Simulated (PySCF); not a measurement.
# C₂H₇GaO: NMR shifts at several levels of theory, part 2 of 2

PySCF 2.14.0. Atoms count from 0. The steps go on from the part before.

## (9) Shielding tensors: KT2/pcSseg-2

The job: settings as JSON, then the geometry in Å.

```
{"job": {"kind": "nmr", "xc": "KT2", "basis": "pcSseg-2", "pop": false}, "charge": 0, "multiplicity": 1}
C     -2.164249    -0.407719     0.242705
O     -0.792443    -0.568252     0.418416
Ga     0.481514     0.564164    -0.128157
C      2.297532    -0.006590     0.302049
H     -2.572808    -1.198992    -0.413337
H     -2.690025    -0.486104     1.212035
H     -2.442940     0.567222    -0.205676
H     -0.047566     1.851936    -0.855917
H      2.329312    -1.093353     0.464407
H      2.632999     0.487839     1.228001
H      3.006799     0.263812    -0.494605
```

With the program's defaults for keys left out, this is: GIAO KT2/pcSseg-2 NMR shielding, non-relativistic, gas phase.

The log of the run:

```text
coarse grid: 40264 points
cycle   1  E = -2091.0015992744  dE = -3.334e-01  |g| = 1.190e+00  |ddm| = 2.101e+00
cycle   2  E = -2088.5402639137  dE =  2.461e+00  |g| = 3.232e+00  |ddm| = 3.896e+00
cycle   3  E = -2091.1399676528  dE = -2.600e+00  |g| = 6.045e-01  |ddm| = 3.733e+00
cycle   4  E = -2091.2141549520  dE = -7.419e-02  |g| = 2.897e-01  |ddm| = 5.399e-01
cycle   5  E = -2091.2277817805  dE = -1.363e-02  |g| = 6.045e-02  |ddm| = 1.866e-01
cycle   6  E = -2091.2285152019  dE = -7.334e-04  |g| = 2.352e-02  |ddm| = 6.100e-02
cycle   7  E = -2091.2286039928  dE = -8.879e-05  |g| = 8.001e-03  |ddm| = 1.438e-02
cycle   8  E = -2091.2286201229  dE = -1.613e-05  |g| = 1.828e-03  |ddm| = 7.300e-03
cycle   9  E = -2091.2286209182  dE = -7.954e-07  |g| = 3.486e-04  |ddm| = 1.770e-03
final grid: 84520 points
cycle  10  E = -2091.2286053131  dE = -1.556e-07  |g| = 4.422e-04  |ddm| = 2.299e-03
cycle  11  E = -2091.2286052662  dE =  4.687e-08  |g| = 6.574e-04  |ddm| = 6.736e-04
cycle  12  E = -2091.2286053534  dE = -8.722e-08  |g| = 1.163e-04  |ddm| = 4.389e-04
cycle  13  E = -2091.2286053557  dE = -2.273e-09  |g| = 4.836e-05  |ddm| = 8.952e-05
cycle  14  E = -2091.2286053561  dE = -4.093e-10  |g| = 6.596e-06  |ddm| = 2.889e-05
converged SCF energy = -2091.2286053561

GIAO shielding tensors (ppm)
atom      isotropic    diamagn.    paramagn.     s11        s22        s33       span
  0 C      119.904     236.040    -116.136     88.918     90.039    180.755     91.837
  1 O      172.600     389.760    -217.160    -54.091    236.848    335.042    389.133
  2 Ga    1249.036    2646.206   -1397.171   1097.871   1163.497   1485.738    387.867
  3 C      186.632     239.149     -52.517    174.599    187.125    198.173     23.574
  4 H       26.948      27.828      -0.880     23.100     24.397     33.346     10.246
  5 H       26.945      27.517      -0.572     23.141     24.439     33.256     10.116
  6 H       26.787      28.786      -2.000     23.273     24.561     32.526      9.253
  7 H       25.110      28.901      -3.791     19.264     20.343     35.723     16.459
  8 H       30.874      29.038       1.836     25.824     28.756     38.043     12.219
  9 H       31.188      28.257       2.931     26.877     28.163     38.524     11.648
 10 H       31.078      28.198       2.880     26.685     28.034     38.514     11.829
```

Wall time 38 s (1 thread of Arm Neoverse V2, shared host); peak memory 1.1 GiB.

Key values: δ C0 62.4, C3 -4.4, O1 151.8, Ga2 471, H7 6.07, H4 4.28 ppm (means over like atoms).

## (10) Shielding tensors: KT3/pcSseg-2

Same as in step 9 but for these lines:

```diff
@@ -1,2 +1,2 @@
-{"job": {"kind": "nmr", "xc": "KT2", "basis": "pcSseg-2", "pop": false}, "charge": 0, "multiplicity": 1}
+{"job": {"kind": "nmr", "xc": "KT3", "basis": "pcSseg-2", "pop": false}, "charge": 0, "multiplicity": 1}
 C     -2.164249    -0.407719     0.242705
```

Level: GIAO KT3/pcSseg-2 NMR shielding, non-relativistic, gas phase.

The log of the run:

```text
coarse grid: 40264 points
cycle   1  E = -2090.2962672295  dE = -3.566e-01  |g| = 1.165e+00  |ddm| = 2.121e+00
cycle   2  E = -2087.8445733221  dE =  2.452e+00  |g| = 3.183e+00  |ddm| = 4.608e+00
cycle   3  E = -2090.4433168372  dE = -2.599e+00  |g| = 5.715e-01  |ddm| = 4.445e+00
cycle   4  E = -2090.5088641063  dE = -6.555e-02  |g| = 2.958e-01  |ddm| = 5.474e-01
cycle   5  E = -2090.5240619874  dE = -1.520e-02  |g| = 5.718e-02  |ddm| = 1.860e-01
cycle   6  E = -2090.5246657488  dE = -6.038e-04  |g| = 2.281e-02  |ddm| = 5.439e-02
cycle   7  E = -2090.5247468559  dE = -8.111e-05  |g| = 7.360e-03  |ddm| = 1.419e-02
cycle   8  E = -2090.5247600660  dE = -1.321e-05  |g| = 1.764e-03  |ddm| = 6.788e-03
cycle   9  E = -2090.5247607840  dE = -7.180e-07  |g| = 2.596e-04  |ddm| = 1.690e-03
final grid: 84520 points
cycle  10  E = -2090.5247877838  dE = -1.484e-07  |g| = 3.038e-04  |ddm| = 2.315e-03
cycle  11  E = -2090.5247877716  dE =  1.219e-08  |g| = 3.978e-04  |ddm| = 4.787e-04
cycle  12  E = -2090.5247878046  dE = -3.301e-08  |g| = 6.241e-05  |ddm| = 2.733e-04
cycle  13  E = -2090.5247878051  dE = -5.430e-10  |g| = 2.567e-05  |ddm| = 4.917e-05
converged SCF energy = -2090.5247878051

GIAO shielding tensors (ppm)
atom      isotropic    diamagn.    paramagn.     s11        s22        s33       span
  0 C      120.302     236.761    -116.459     89.993     91.520    179.391     89.398
  1 O      191.356     391.349    -199.993     -8.288    250.957    331.400    339.689
  2 Ga    1297.797    2646.568   -1348.771   1163.163   1195.001   1535.226    372.063
  3 C      186.803     238.605     -51.802    177.023    186.867    196.519     19.496
  4 H       27.228      27.949      -0.721     23.344     24.703     33.637     10.293
  5 H       27.225      27.562      -0.338     23.381     24.744     33.549     10.168
  6 H       27.109      28.919      -1.810     23.567     24.897     32.863      9.296
  7 H       25.684      29.599      -3.915     19.949     20.817     36.286     16.337
  8 H       31.123      29.055       2.068     26.115     29.033     38.223     12.108
  9 H       31.412      28.196       3.216     27.173     28.422     38.642     11.469
 10 H       31.338      28.074       3.264     26.994     28.291     38.727     11.733
```

It took 36 s on 1 thread of Arm Neoverse V2, shared host; peak memory 1.1 GiB.

Key values: δ C0 61.0, C3 -5.5, O1 132.4, Ga2 421, H7 5.67, H4 4.17 ppm (means over like atoms).

## (11) NMR shieldings: B97-D/pcSseg-2

Same as in step 10 but for these lines:

```diff
@@ -1,2 +1,2 @@
-{"job": {"kind": "nmr", "xc": "KT3", "basis": "pcSseg-2", "pop": false}, "charge": 0, "multiplicity": 1}
+{"job": {"kind": "nmr", "xc": "B97-D", "basis": "pcSseg-2", "pop": false}, "charge": 0, "multiplicity": 1}
 C     -2.164249    -0.407719     0.242705
```

Level: GIAO B97-D/pcSseg-2 NMR shielding, non-relativistic, gas phase.

The log of the run:

```text
coarse grid: 40264 points
cycle   1  E = -2081.2312181514  dE = -3.550e-01  |g| = 1.360e+00  |ddm| = 2.182e+00
cycle   2  E = -2078.7254662032  dE =  2.506e+00  |g| = 3.441e+00  |ddm| = 4.048e+00
cycle   3  E = -2081.3503178057  dE = -2.625e+00  |g| = 7.602e-01  |ddm| = 3.912e+00
cycle   4  E = -2081.4667200690  dE = -1.164e-01  |g| = 2.552e-01  |ddm| = 5.548e-01
cycle   5  E = -2081.4752898984  dE = -8.570e-03  |g| = 6.736e-02  |ddm| = 1.885e-01
cycle   6  E = -2081.4762650828  dE = -9.752e-04  |g| = 2.301e-02  |ddm| = 6.748e-02
cycle   7  E = -2081.4763544059  dE = -8.932e-05  |g| = 8.503e-03  |ddm| = 1.352e-02
cycle   8  E = -2081.4763729338  dE = -1.853e-05  |g| = 2.163e-03  |ddm| = 7.044e-03
cycle   9  E = -2081.4763739873  dE = -1.053e-06  |g| = 6.894e-04  |ddm| = 2.045e-03
final grid: 84520 points
cycle  10  E = -2081.4764347030  dE = -2.222e-08  |g| = 1.247e-03  |ddm| = 2.637e-03
cycle  11  E = -2081.4764340736  dE =  6.294e-07  |g| = 2.218e-03  |ddm| = 1.749e-03
cycle  12  E = -2081.4764349871  dE = -9.135e-07  |g| = 3.508e-04  |ddm| = 1.149e-03
cycle  13  E = -2081.4764350125  dE = -2.541e-08  |g| = 4.736e-05  |ddm| = 2.480e-04
cycle  14  E = -2081.4764350129  dE = -4.266e-10  |g| = 1.476e-05  |ddm| = 3.653e-05
converged SCF energy = -2081.4764350129

GIAO shielding tensors (ppm)
atom      isotropic    diamagn.    paramagn.     s11        s22        s33       span
  0 C      116.754     237.670    -120.916     86.429     87.418    176.415     89.986
  1 O      182.960     392.164    -209.204    -28.205    244.409    332.676    360.881
  2 Ga    1221.783    2644.526   -1422.743   1064.168   1136.276   1464.904    400.737
  3 C      182.954     239.653     -56.700    171.914    182.838    194.109     22.195
  4 H       27.192      28.097      -0.905     23.369     24.674     33.532     10.163
  5 H       27.189      27.815      -0.627     23.400     24.723     33.443     10.043
  6 H       27.062      28.917      -1.855     23.538     24.849     32.798      9.259
  7 H       25.385      29.364      -3.979     19.568     20.571     36.016     16.448
  8 H       31.074      29.151       1.924     26.179     29.075     37.968     11.789
  9 H       31.367      28.350       3.016     27.238     28.448     38.414     11.177
 10 H       31.284      28.246       3.039     27.055     28.332     38.466     11.411
```

Run time: 38 s. Hardware: 1 thread of Arm Neoverse V2, shared host; peak memory 1.1 GiB.

Key values: δ C0 62.3, C3 -3.9, O1 142.2, Ga2 459, H7 6.01, H4 4.25 ppm (means over like atoms).

## (12) Nuclear shieldings: B3LYP/pcSseg-2

Same as in step 11 but for these lines:

```diff
@@ -1,2 +1,2 @@
-{"job": {"kind": "nmr", "xc": "B97-D", "basis": "pcSseg-2", "pop": false}, "charge": 0, "multiplicity": 1}
+{"job": {"kind": "nmr", "xc": "B3LYP", "basis": "pcSseg-2", "pop": false}, "charge": 0, "multiplicity": 1}
 C     -2.164249    -0.407719     0.242705
```

With the program's defaults for keys left out, this is: GIAO B3LYP/pcSseg-2 NMR shielding, non-relativistic, gas phase.

The log of the run:

```text
coarse grid: 40264 points
cycle   1  E = -2080.4620570576  dE = -3.593e-01  |g| = 1.459e+00  |ddm| = 2.150e+00
cycle   2  E = -2079.3081058055  dE =  1.154e+00  |g| = 2.875e+00  |ddm| = 2.253e+00
cycle   3  E = -2080.6176816069  dE = -1.310e+00  |g| = 5.962e-01  |ddm| = 2.058e+00
cycle   4  E = -2080.6822049098  dE = -6.452e-02  |g| = 1.570e-01  |ddm| = 3.539e-01
cycle   5  E = -2080.6847970756  dE = -2.592e-03  |g| = 3.296e-02  |ddm| = 8.915e-02
cycle   6  E = -2080.6849547058  dE = -1.576e-04  |g| = 1.254e-02  |ddm| = 2.553e-02
cycle   7  E = -2080.6849862345  dE = -3.153e-05  |g| = 3.080e-03  |ddm| = 7.887e-03
cycle   8  E = -2080.6849887306  dE = -2.496e-06  |g| = 6.022e-04  |ddm| = 2.494e-03
final grid: 84520 points
cycle   9  E = -2080.6850096338  dE = -2.014e-08  |g| = 8.058e-04  |ddm| = 2.035e-03
cycle  10  E = -2080.6850094830  dE =  1.508e-07  |g| = 1.182e-03  |ddm| = 1.163e-03
cycle  11  E = -2080.6850097583  dE = -2.753e-07  |g| = 1.862e-04  |ddm| = 7.289e-04
cycle  12  E = -2080.6850097641  dE = -5.753e-09  |g| = 2.006e-05  |ddm| = 9.171e-05
cycle  13  E = -2080.6850097641  dE = -8.913e-11  |g| = 4.852e-06  |ddm| = 1.695e-05
converged SCF energy = -2080.6850097641

GIAO shielding tensors (ppm)
atom      isotropic    diamagn.    paramagn.     s11        s22        s33       span
  0 C      117.938     234.148    -116.210     87.951     88.538    177.325     89.374
  1 O      197.101     391.725    -194.625     -7.790    255.351    343.741    351.531
  2 Ga    1237.235    2641.063   -1403.828   1068.131   1153.227   1490.348    422.217
  3 C      184.540     237.252     -52.713    173.510    185.113    194.997     21.487
  4 H       27.292      28.188      -0.896     23.384     24.805     33.686     10.302
  5 H       27.279      28.010      -0.730     23.397     24.846     33.595     10.197
  6 H       27.221      28.800      -1.579     23.583     25.111     32.969      9.386
  7 H       25.592      29.051      -3.458     19.907     20.597     36.273     16.365
  8 H       31.107      29.042       2.065     26.064     29.052     38.206     12.142
  9 H       31.421      28.452       2.968     27.191     28.383     38.688     11.497
 10 H       31.322      28.444       2.878     26.967     28.257     38.742     11.774
```

Run time: 36 s. Hardware: 1 thread of Arm Neoverse V2, shared host; peak memory 1.1 GiB.

In short: δ C0 61.3, C3 -5.3, O1 128.8, Ga2 457, H7 5.80, H4 4.12 ppm (means over like atoms).

## (13) Comparing the runs: NMR shifts

Shifts (ppm), means over like atoms, with basis size and wall time:

```csv
run,C0,C3,H7,H4,H8,O1,Ga2,functions,time
HF/pcSseg-2,53.2,-9.4,4.88,3.56,-0.07,37.2,346,269,19 s
LDA/pcSseg-2,64.1,-3.8,6.49,4.40,0.17,168.7,551,269,34 s
PBE/pcSseg-2,63.1,-4.8,6.11,4.30,0.12,152.4,485,269,41 s
BLYP/pcSseg-2,63.6,-4.1,6.11,4.34,0.17,161.1,483,269,43 s
BP86/pcSseg-2,63.3,-3.8,6.18,4.29,0.16,152.9,486,269,47 s
OPBE/pcSseg-2,60.8,-6.0,5.73,4.10,0.01,119.0,424,269,38 s
KT2/pcSseg-2,62.4,-4.4,6.07,4.28,0.13,151.8,471,269,38 s
KT3/pcSseg-2,61.0,-5.5,5.67,4.17,0.06,132.4,421,269,36 s
B97-D/pcSseg-2,62.3,-3.9,6.01,4.25,0.15,142.2,459,269,38 s
B3LYP/pcSseg-2,61.3,-5.3,5.80,4.12,0.11,128.8,457,269,36 s
```

## (14) What came out

What follows sums up all 2 parts.

| quantity | value |
| --- | --- |
| point group | C1 |
| rotational constants (main isotopes) | 15.44, 2.61, 2.30 GHz |
| ¹³C shifts against TMS (HF/pcSseg-2) | 53.2, -9.4 ppm |
| ¹H shifts against TMS (HF/pcSseg-2, means over atoms taken as alike) | 4.88, 3.56, -0.07 ppm |
| ¹⁷O shifts against H2O (HF/pcSseg-2) | 37.2 ppm |
| ⁷¹Ga shifts against GaH4- (HF/pcSseg-2) | 346 ppm |
| range of the shift of Ga2 | 346 to 551 ppm |

**Reading.** Single values in the summary come from the first run of each kind that ended normally (HF/pcSseg-2), which need not be the best level. Relaxing lowered the energy by 0.443 eV in 7 steps; the close pair that moved most is Ga2–C3, from 2.070 to 1.952 Å. The most deshielded carbon is C0 (methyl carbon bonded to O), at 53.2 ppm: pulled downfield by the heteroatom. At HF/pcSseg-2: Shielding is most anisotropic at Ga2 (span 430 ppm, paramagnetic term -1156 ppm). Across the 10 runs the shift of Ga2 moves most, between 346 (HF/pcSseg-2) and 551 ppm (LDA/pcSseg-2). Spin-orbit coupling is left out, which matters for shieldings and couplings at and beside the heavy atoms.
